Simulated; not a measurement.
# H2 (hydrogen) at r2SCAN0/3-21G

What is the vertical electron affinity of H2 (hydrogen) at r2SCAN0/3-21G? 

The results are computed with an electronic-structure code.

23 further runs of the same task are left out: 23 set aside as unsound or not needed.

## Step 1: Starting point

The species is H2 (2 atoms), meant as a singlet with charge 0. SMILES: `[H][H]`. The shape is that of a PBE0-D4/def2-TZVP optimisation.

Bond lengths: H1–H2 0.746 Å.

## Step 2: A single-point energy at r2SCAN0/3-21G

in.yaml reads:

```yaml
crystal:
  periodic: [false, false, false]
  atoms:
    - {symbol: H, position_ang: [0.319300, -0.099200, 0.165500]}
    - {symbol: H, position_ang: [-0.319300, 0.099200, -0.165500]}
basis:
  gaussian:
    orbitals: 3-21G.json
total_charge: 0
hamiltonian:
  xc: {name: r2SCAN0}
accuracy: high
```

The basis set 3-21G is read from a file made from the Basis Set Exchange's data (not shown).

The run is started by

```sh
$ dft run in.yaml --threads 1 --pin off --max-ram 2610MiB --events-out events.jsonl --progress --plain --runs-dir runs
```

The program printed:

```text
Warning: RAYON_NUM_THREADS=1 ignored (pool sized by the plan → 1); use --threads N
Functional definition: r2SCAN0
  name "r2SCAN0"
  parameter a = 0.25
  parameter k0 = 0.174
  parameter k1 = 0.065
  parameter a1 = 4.9479
  exchange = (1 - a)*r2scan_x(k0 = k0, k1 = k1, a1 = a1) + a*exact_x
  correlation = r2scan_c
42 factors; integrals over basis functions are off by at most 3.2e-8 eV
mean field evaluation 1: about -31.6239 eV, gradient 1.5e0 eV
mean field evaluation 2: about -31.6319 eV, gradient 7.6e-2 eV
mean field evaluation 4: about -31.6056 eV, gradient 6.3e-5 eV
mean field evaluation 8: about -31.6056 eV, gradient 6.7e-10 eV
mean field -31.60561606 eV, -1.1614849670 hartree, gradient 1.7e-8 eV, S^2 0.000000; 0 other end points of the search recorded, 0 dependent functions left out
reference -31.60561623 eV, -1.1614849736 hartree; 1, 1 occupied and 3, 3 virtual orbitals, 42 factors
Total energy: -31.60561623 eV, -1.1614849736 hartree
```

Run time: 0.44 s. Hardware: 1 thread of Arm Neoverse V1, shared host.

## Step 3: The doublet anion at the same level

molecule.yaml reads:

```yaml
crystal:
  periodic: [false, false, false]
  atoms:
    - {symbol: H, position_ang: [0.319300, -0.099200, 0.165500]}
    - {symbol: H, position_ang: [-0.319300, 0.099200, -0.165500]}
basis:
  gaussian:
    orbitals: 3-21G.json
total_charge: -1
magnetization:
  spin_polarized: true
  initial_magnetization: 1
hamiltonian:
  xc: {name: r2SCAN0}
accuracy: high
```

The basis set 3-21G is read from a file made from the Basis Set Exchange's data (not shown).

The run is started by

```sh
$ dft run molecule.yaml --threads 1 --pin off --max-ram 2610MiB --events-out events.jsonl --progress --plain --runs-dir runs
```

The program printed, shortened:

```text
Warning: RAYON_NUM_THREADS=1 ignored (pool sized by the plan → 1); use --threads N
[... 8 set-up lines as earlier in the session ...]
42 factors; integrals over basis functions are off by at most 3.2e-8 eV
mean field evaluation 1: about -25.1567 eV, gradient 2.6e0 eV
mean field evaluation 2: about -25.2108 eV, gradient 5.9e-1 eV
mean field evaluation 4: about -25.2126 eV, gradient 5.5e-1 eV
mean field evaluation 8: about -25.2157 eV, gradient 1.4e-4 eV
mean field evaluation 16: about -25.2157 eV, gradient 8.5e-9 eV
mean field -25.21568510 eV, -0.9266593356 hartree, gradient 8.5e-9 eV, S^2 0.750019; 0 other end points of the search recorded, 0 dependent functions left out
reference -25.21568550 eV, -0.9266593503 hartree; 2, 1 occupied and 2, 3 virtual orbitals, 42 factors
Total energy: -25.21568550 eV, -0.9266593503 hartree
```

Run time: 0.68 s. Hardware: 1 thread of Arm Neoverse V1, shared host.

## Step 4: What came out

Level: r2SCAN0/3-21G.

| quantity | value |
| --- | --- |
| singlet H2: total energy | -1.16148 Eh |
| doublet anion: total energy | -0.92666 Eh |
| doublet anion: ⟨S²⟩ | 0.750 |
| vertical electron affinity (to the doublet anion) | -6.390 eV |

**Reading.** The anion lies 6.39 eV (617 kJ/mol) above the neutral: the electron isn't bound at this level, and such a value depends on the basis. Without diffuse functions anions come out too high.
